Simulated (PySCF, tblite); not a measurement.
**FGeH2O4P, a cluster model of a defect: infrared bands, NMR shifts, electronic excitations and K edges**

What infrared bands, NMR shifts, electronic excitations and K edges should one expect for `O=P(O)(O)[O][Ge][F]`? It is drawn as: twofold Ge.

Computed with tblite 0.8.0 and PySCF 2.14.0; each step states its level. No surroundings beyond the atoms listed, unless a continuum is named. Atoms count from 0, parts from 1.

## Step 1: Starting point

9 atoms, charge 0, multiplicity 1; geometry: distance geometry start.

## Step 2: Relaxing the cluster with GFN1-xTB

What the job is given:

```
{"job": {"kind": "relax", "xc": "GFN1-xTB", "basis": "xTB"}, "charge": 0, "multiplicity": 1}
Ge     1.685031    -0.152923     1.286600
F      3.053093    -1.273047     1.129297
O      1.010828     0.004468    -0.369536
P     -0.660107     0.113203    -0.438815
O     -1.000820    -0.367341    -1.846759
O     -1.477923    -0.688454     0.744184
O     -1.080426     1.760429    -0.382711
H     -1.331283    -1.647697     0.767863
H     -0.226613     2.262481    -0.207112
```

With the program's defaults for keys left out, this is: GFN1-xTB geometry optimisation, gas phase.

The run is started by

```sh
$ OMP_NUM_THREADS=1 python cluster_run.py task.json out
```

One launch serves the whole session: the jobs run in the order shown.

Output:

```text
step      E/eV     max force
  0    -802.78033    5.094
  1    -803.26454    3.658
  2    -803.58990    1.369
  3    -803.76075    1.820
  4    -803.85836    1.205
  5    -803.91592    0.412
  6    -803.92753    0.369
  7    -803.94599    0.543
  8    -803.95903    0.539
  9    -803.97002    0.346
 10    -803.97664    0.221
 11    -803.98287    0.230
 12    -803.99003    0.356
 13    -803.99657    0.315
 14    -804.00039    0.167
 15    -804.00364    0.189
 16    -804.00850    0.280
 17    -804.01491    0.400
 18    -804.02273    0.408
 19    -804.03020    0.392
 20    -804.03880    0.409
 21    -804.04548    0.601
 22    -804.05797    0.500
 23    -804.07287    0.279
 24    -804.07784    0.226
 25    -804.08150    0.187
 26    -804.08091    0.638
 27    -804.08763    0.283
 28    -804.09071    0.148
 29    -804.09528    0.234
 30    -804.09864    0.312
 31    -804.10436    0.334
 32    -804.11107    0.256
 33    -804.11723    0.162
 34    -804.11959    0.117
 35    -804.10629    0.979
 36    -804.12052    0.064
 37    -804.12092    0.066
 38    -804.12238    0.160
 39    -804.12329    0.115
 40    -804.12747    0.240
 41    -804.13019    0.269
 42    -804.13227    0.188
 43    -804.13162    0.376
 44    -804.13343    0.104
 45    -804.13387    0.103
 46    -804.13550    0.075
 47    -804.13620    0.065
 48    -804.13697    0.059
 49    -804.13735    0.156
 50    -804.13779    0.101
 51    -804.13837    0.065
 52    -804.13889    0.088
 53    -804.13935    0.133
 54    -804.13998    0.139
 55    -804.14056    0.100
 56    -804.14125    0.102
 57    -804.14211    0.121
 58    -804.14324    0.134
 59    -804.14471    0.134
 60    -804.14627    0.113
 61    -804.14818    0.101
 62    -804.14718    0.291
 63    -804.15213    0.160
 64    -804.15508    0.123
 65    -804.15497    0.368
 66    -804.15980    0.088
 67    -804.16179    0.066
 68    -804.16205    0.196
 69    -804.16375    0.050
 70    -804.16400    0.038
 71    -804.16419    0.031
 72    -804.16428    0.032
 73    -804.16446    0.040
 74    -804.16463    0.057
 75    -804.16515    0.098
 76    -804.16622    0.129
 77    -804.16807    0.132
 78    -804.16956    0.123
 79    -804.17116    0.131
 80    -804.17270    0.136
 81    -804.17474    0.163
 82    -804.17733    0.206
 83    -804.18013    0.277
 84    -804.18345    0.229
 85    -804.18155    0.419
 86    -804.18613    0.288
 87    -804.18626    0.432
 88    -804.18949    0.201
 89    -804.19123    0.198
 90    -804.19181    0.155
 91    -804.19346    0.060
 92    -804.19491    0.079
 93    -804.19655    0.131
 94    -804.19819    0.119
 95    -804.19973    0.160
 96    -804.20112    0.110
 97    -804.20271    0.095
 98    -804.20330    0.094
 99    -804.20397    0.134
100    -804.20470    0.100
101    -804.20585    0.105
102    -804.20667    0.075
103    -804.20730    0.097
104    -804.20641    0.180
105    -804.20794    0.101
106    -804.20833    0.087
107    -804.20998    0.161
108    -804.21124    0.077
109    -804.21299    0.067
110    -804.21403    0.233
111    -804.21735    0.151
112    -804.22323    0.218
113    -804.22418    0.331
114    -804.23197    0.332
115    -804.23862    0.283
116    -804.24402    0.395
117    -804.25421    0.627
118    -804.26354    0.563
119    -804.27904    0.531
120    -804.28315    0.467
121    -804.29495    0.202
122    -804.29889    0.176
123    -804.30158    0.190
124    -804.30385    0.190
125    -804.30471    0.102
126    -804.30485    0.254
127    -804.30554    0.070
128    -804.30592    0.062
129    -804.30636    0.084
130    -804.30687    0.080
131    -804.30766    0.128
132    -804.30856    0.152
133    -804.30959    0.158
134    -804.31095    0.124
135    -804.31288    0.169
136    -804.31493    0.166
137    -804.31727    0.191
138    -804.31978    0.165
139    -804.32148    0.124
140    -804.32293    0.069
141    -804.32384    0.064
142    -804.32410    0.044
143    -804.32442    0.043
144    -804.32458    0.036
145    -804.32486    0.057
146    -804.32506    0.064
147    -804.32538    0.074
148    -804.32560    0.060
149    -804.32576    0.034
150    -804.32578    0.022
151    -804.32580    0.010
152    -804.32580    0.005
```

Relaxation path:

| step | energy from step 0 (eV) | largest force (eV/Å) |
| --- | --- | --- |
| 0 | 0.0000 | 5.0940 |
| 6 | -1.1472 | 0.3694 |
| 12 | -1.2097 | 0.3558 |
| 18 | -1.2424 | 0.4081 |
| 24 | -1.2975 | 0.2259 |
| 30 | -1.3183 | 0.3116 |
| 36 | -1.3402 | 0.0634 |
| 42 | -1.3519 | 0.1875 |
| 48 | -1.3566 | 0.0589 |
| 54 | -1.3596 | 0.1393 |
| 60 | -1.3659 | 0.1124 |
| 66 | -1.3795 | 0.0876 |
| 72 | -1.3839 | 0.0315 |
| 78 | -1.3892 | 0.1237 |
| 84 | -1.4031 | 0.2295 |
| 90 | -1.4115 | 0.1553 |
| 96 | -1.4208 | 0.1110 |
| 102 | -1.4263 | 0.0750 |
| 108 | -1.4309 | 0.0774 |
| 114 | -1.4516 | 0.3317 |
| 120 | -1.5028 | 0.4675 |
| 126 | -1.5245 | 0.2542 |
| 132 | -1.5282 | 0.1510 |
| 138 | -1.5394 | 0.1656 |
| 144 | -1.5442 | 0.0359 |
| 150 | -1.5454 | 0.0219 |
| 152 | -1.5455 | 0.0051 |

Close pairs (by a distance rule), those that changed most:

| bond | before (Å) | after (Å) | change (Å) |
| --- | --- | --- | --- |
| P3–O6 | 1.701 | 1.589 | -0.112 |
| O2–P3 | 1.676 | 1.583 | -0.093 |
| P3–O4 | 1.526 | 1.456 | -0.071 |
| O6–H8 | 1.006 | 0.963 | -0.043 |
| P3–O5 | 1.647 | 1.614 | -0.032 |
| Ge0–F1 | 1.775 | 1.794 | +0.019 |
| O5–H7 | 0.971 | 0.958 | -0.013 |
| Ge0–O2 | 1.795 | 1.783 | -0.012 |

## Step 3: Harmonic vibrations: GFN1-xTB

What the job is given:

```
{"job": {"kind": "ir", "xc": "GFN1-xTB", "basis": "xTB"}, "charge": 0, "multiplicity": 1}
Ge     2.323563    -0.814344     0.637792
F      2.075747     0.895791     1.119896
O      0.836976    -0.937357    -0.339508
P     -0.540625    -0.205451    -0.609286
O     -1.228764    -0.536415    -1.848506
O     -1.366804    -0.584951     0.724359
O     -0.219932     1.346074    -0.488683
H     -2.298385    -0.784856     0.626629
H      0.418223     1.621510     0.177307
```

Level: GFN1-xTB harmonic vibrations, gas phase.

Output:

```text
mode    cm-1     km/mol
  1      44.3      4.89
  2      54.3      3.82
  3     117.7      1.45
  4     188.0    193.58
  5     212.7      9.01
  6     261.3    101.43
  7     337.9     66.18
  8     353.2     33.43
  9     407.6    188.92
 10     421.8      4.99
 11     454.5    117.47
 12     470.5    226.94
 13     521.8    123.60
 14     748.5    175.13
 15     796.4    283.07
 16     809.8    256.74
 17     856.6    584.48
 18     888.8    524.80
 19    1307.9    485.06
 20    3601.6    132.25
 21    3691.6    114.57
```

The strongest bands and the atoms that carry them:

| cm⁻¹ | km/mol | atoms |
| --- | --- | --- |
| 470 | 226.9 | O2 25 %, P3 22 %, O6 19 %, O4 14 % |
| 796 | 283.1 | O5 45 %, P3 27 %, H8 11 % |
| 810 | 256.7 | H8 54 %, O5 15 % |
| 857 | 584.5 | O6 56 %, P3 37 % |
| 889 | 524.8 | O2 72 %, P3 13 % |
| 1308 | 485.1 | O4 61 %, P3 38 % |

## Step 4: Shielding tensors: PBE0/pcSseg-1

The job, as its differences from that of step 3:

```diff
@@ -1,2 +1,2 @@
-{"job": {"kind": "ir", "xc": "GFN1-xTB", "basis": "xTB"}, "charge": 0, "multiplicity": 1}
+{"job": {"kind": "nmr", "xc": "PBE0", "basis": "pcSseg-1"}, "charge": 0, "multiplicity": 1}
 Ge     2.323563    -0.814344     0.637792
```

Level: GIAO PBE0/pcSseg-1 NMR shielding, non-relativistic, gas phase.

Output:

```text
coarse grid: 44792 points
cycle   1  E = -2819.0141536974  dE =  7.160e-01  |g| = 1.643e+00  |ddm| = 3.119e+00
cycle   2  E = -2816.9798254804  dE =  2.034e+00  |g| = 3.075e+00  |ddm| = 2.972e+00
cycle   3  E = -2819.2376560307  dE = -2.258e+00  |g| = 8.882e-01  |ddm| = 2.602e+00
cycle   4  E = -2819.3964806612  dE = -1.588e-01  |g| = 1.763e-01  |ddm| = 6.145e-01
cycle   5  E = -2819.4037734746  dE = -7.293e-03  |g| = 1.259e-01  |ddm| = 3.082e-01
cycle   6  E = -2819.4064856970  dE = -2.712e-03  |g| = 4.384e-02  |ddm| = 1.093e-01
cycle   7  E = -2819.4067878249  dE = -3.021e-04  |g| = 1.709e-02  |ddm| = 3.194e-02
cycle   8  E = -2819.4068349924  dE = -4.717e-05  |g| = 3.853e-03  |ddm| = 1.125e-02
cycle   9  E = -2819.4068370913  dE = -2.099e-06  |g| = 1.448e-03  |ddm| = 2.899e-03
final grid: 92144 points
cycle  10  E = -2819.4068149984  dE =  4.105e-07  |g| = 2.285e-03  |ddm| = 2.031e-03
cycle  11  E = -2819.4068135365  dE =  1.462e-06  |g| = 3.836e-03  |ddm| = 2.988e-03
cycle  12  E = -2819.4068157698  dE = -2.233e-06  |g| = 2.824e-04  |ddm| = 1.910e-03
cycle  13  E = -2819.4068157812  dE = -1.132e-08  |g| = 3.708e-05  |ddm| = 1.450e-04
cycle  14  E = -2819.4068157814  dE = -2.301e-10  |g| = 7.377e-06  |ddm| = 2.499e-05
converged SCF energy = -2819.4068157814

GIAO shielding tensors (ppm)
atom      isotropic    diamagn.    paramagn.     s11        s22        s33       span
  0 Ge    1406.190    2753.028   -1346.839   1015.010   1385.993   1817.567    802.558
  1 F      141.983     480.481    -338.498   -157.210    253.335    329.823    487.034
  2 O       79.514     407.142    -327.629   -108.966    121.442    226.066    335.032
  3 P      340.725     965.532    -624.806    241.379    269.324    511.473    270.095
  4 O      182.906     394.757    -211.851    143.900    173.376    231.442     87.543
  5 O      222.493     393.518    -171.024    173.101    188.352    306.027    132.926
  6 O      217.391     392.671    -175.280    162.400    197.620    292.152    129.752
  7 H       27.874      30.405      -2.531     21.000     22.044     40.578     19.579
  8 H       26.863      33.113      -6.250     18.016     23.997     38.576     20.561
```

It took 32 s on 1 thread of Intel Xeon Platinum 8175M at 2.50GHz, shared host; peak memory 0.7 GiB.

No reference compound was run at this level, so shieldings alone are listed.

| atoms | environment | σ (ppm) |
| --- | --- | --- |
| H8 | hydrogen on an oxygen bonded to P | 26.86 |
| H7 | hydrogen on an oxygen bonded to P | 27.87 |
| Ge0 | germanium bonded to F, O | 1406 |
| F1 | fluorine bonded to Ge | 142.0 |
| O2 | oxygen bonded to Ge, P | 79.5 |
| O4 | oxygen bonded to P | 182.9 |
| O6 | oxygen bonded to P, H | 217.4 |
| O5 | oxygen bonded to P, H | 222.5 |
| P3 | phosphorus bonded to 4 O | 340.7 |

Charges from the same density, by scheme (e):

| atoms | Mulliken | IAO | Hirshfeld | ESP fit |
| --- | --- | --- | --- | --- |
| Ge0 | 1.03 | 0.97 | 0.55 | 0.50 |
| F1 | -0.51 | -0.52 | -0.25 | -0.26 |
| O2 | -0.77 | -0.80 | -0.27 | -0.36 |
| P3 | 1.33 | 2.01 | 0.53 | 1.11 |
| O4 | -0.58 | -0.90 | -0.40 | -0.63 |
| O5 | -0.53 | -0.77 | -0.26 | -0.62 |
| O6 | -0.50 | -0.76 | -0.25 | -0.55 |

Mayer bond orders: Ge0–F1 0.77, Ge0–O2 0.78, O2–P3 0.97, P3–O4 1.95, P3–O5 1.02, P3–O6 1.08.

## Step 5: Ultraviolet spectrum: wB97X-D/def2-SVPD

The job, as its differences from that of step 4:

```diff
@@ -1,2 +1,2 @@
-{"job": {"kind": "nmr", "xc": "PBE0", "basis": "pcSseg-1"}, "charge": 0, "multiplicity": 1}
+{"job": {"kind": "uv", "xc": "wB97X-D", "basis": "def2-SVPD", "nstates": 6, "ntriplets": 2, "ip": true}, "charge": 0, "multiplicity": 1}
 Ge     2.323563    -0.814344     0.637792
```

Level: TDDFT wB97X-D/def2-SVPD, vertical, gas phase, core orbitals frozen in the response.

Output:

```text
coarse grid: 44792 points
cycle   1  E = -2819.4098998844  dE =  6.600e-01  |g| = 1.370e+00  |ddm| = 4.555e+00
cycle   2  E = -2819.2698218018  dE =  1.401e-01  |g| = 1.700e+00  |ddm| = 4.618e+00
cycle   3  E = -2819.7591931324  dE = -4.894e-01  |g| = 1.659e-01  |ddm| = 2.285e+00
cycle   4  E = -2819.7634930001  dE = -4.300e-03  |g| = 6.077e-02  |ddm| = 2.083e-01
cycle   5  E = -2819.7641734709  dE = -6.805e-04  |g| = 1.077e-02  |ddm| = 7.797e-02
cycle   6  E = -2819.7641931211  dE = -1.965e-05  |g| = 6.878e-03  |ddm| = 2.421e-02
cycle   7  E = -2819.7642023428  dE = -9.222e-06  |g| = 8.720e-04  |ddm| = 8.069e-03
final grid: 92144 points
cycle   8  E = -2819.7636747576  dE = -8.107e-07  |g| = 9.599e-04  |ddm| = 9.202e-03
cycle   9  E = -2819.7636747101  dE =  4.749e-08  |g| = 1.204e-03  |ddm| = 2.310e-03
cycle  10  E = -2819.7636749548  dE = -2.447e-07  |g| = 1.130e-04  |ddm| = 1.164e-03
cycle  11  E = -2819.7636749584  dE = -3.622e-09  |g| = 7.067e-05  |ddm| = 2.751e-04
cycle  12  E = -2819.7636749600  dE = -1.538e-09  |g| = 1.175e-05  |ddm| = 1.899e-04
cycle  13  E = -2819.7636749600  dE = -5.275e-11  |g| = 5.694e-06  |ddm| = 4.945e-05
converged SCF energy = -2819.7636749600

Static polarisability (au): isotropic 62.875, principal 55.304 58.183 75.140

Singlet excitations
state   eV       nm        f      main configurations
  1   5.4030    229.5   0.06032   H-1->L 0.43, H->L 0.30, H-2->L 0.21
  2   5.8328    212.6   0.00221   H->L 0.62, H-1->L 0.36
  3   5.9888    207.0   0.03420   H-2->L 0.61, H-3->L 0.11, H-4->L 0.09
  4   6.2932    197.0   0.02817   H-3->L 0.62, H-2->L 0.12, H-1->L 0.09
  5   6.8840    180.1   0.01125   H-4->L 0.47, H-3->L 0.16, H-7->L 0.11
  6   7.4325    166.8   0.00574   H-5->L 0.50, H-7->L 0.23, H-3->L 0.09

Triplet excitations (Tamm-Dancoff, eV): 4.0093 5.6884
Vertical ionisation energy (delta-SCF) = 10.9978 eV
Vertical electron affinity (delta-SCF) = 1.0993 eV
```

Wall time 5.5 min (1 thread of Intel Xeon Platinum 8175M at 2.50GHz, shared host); peak memory 0.89 GiB.

The orbitals next to the gap, with their largest atomic shares:

| orbital | eV | atoms |
| --- | --- | --- |
| HOMO−3 | -11.75 | O6 37 %, O5 34 %, O2 16 % |
| HOMO−2 | -11.61 | Ge0 46 %, F1 18 %, O2 14 % |
| HOMO−1 | -10.67 | O4 68 %, P3 10 %, O2 6 % |
| HOMO | -10.53 | O4 68 %, O5 12 %, P3 9 % |
| LUMO | -1.41 | Ge0 72 %, O2 15 %, F1 11 % |
| LUMO+1 | 0.91 | Ge0 64 %, O2 15 %, F1 14 % |
| LUMO+2 | 1.54 | Ge0 40 %, O5 12 %, P3 12 % |

With each of the 6 states as a Gaussian band of 0.4 eV half-width at 1/e, the curve within the window shown has maxima at 226 nm (ε 2,700), 205 nm (ε 2,400) L/(mol cm). Beyond the last state computed it falls off for lack of states. The curve at chosen wavelengths:

(nm, ε (L/mol/cm)): (160, 137), (164, 245), (168, 334), (172, 420), (176, 522), (179, 606), (183, 751), (187, 1005), (191, 1398), (195, 1843), (199, 2197), (203, 2371), (207, 2388), (210, 2360), (214, 2365), (218, 2463), (222, 2608), (226, 2688), (230, 2607), (234, 2340), (238, 1934), (241, 1591), (245, 1146), (249, 770), (253, 485), (257, 288)

Ground-state properties from the same run:

| property | computed |
| --- | --- |
| dipole moment (D) | 5.13 |
| polarisability (Å³) | 9.32 |
| HOMO–LUMO gap (eV) | 9.12 |
| −ε(HOMO) (eV) | 10.53 |

[end of part 1 of 2]
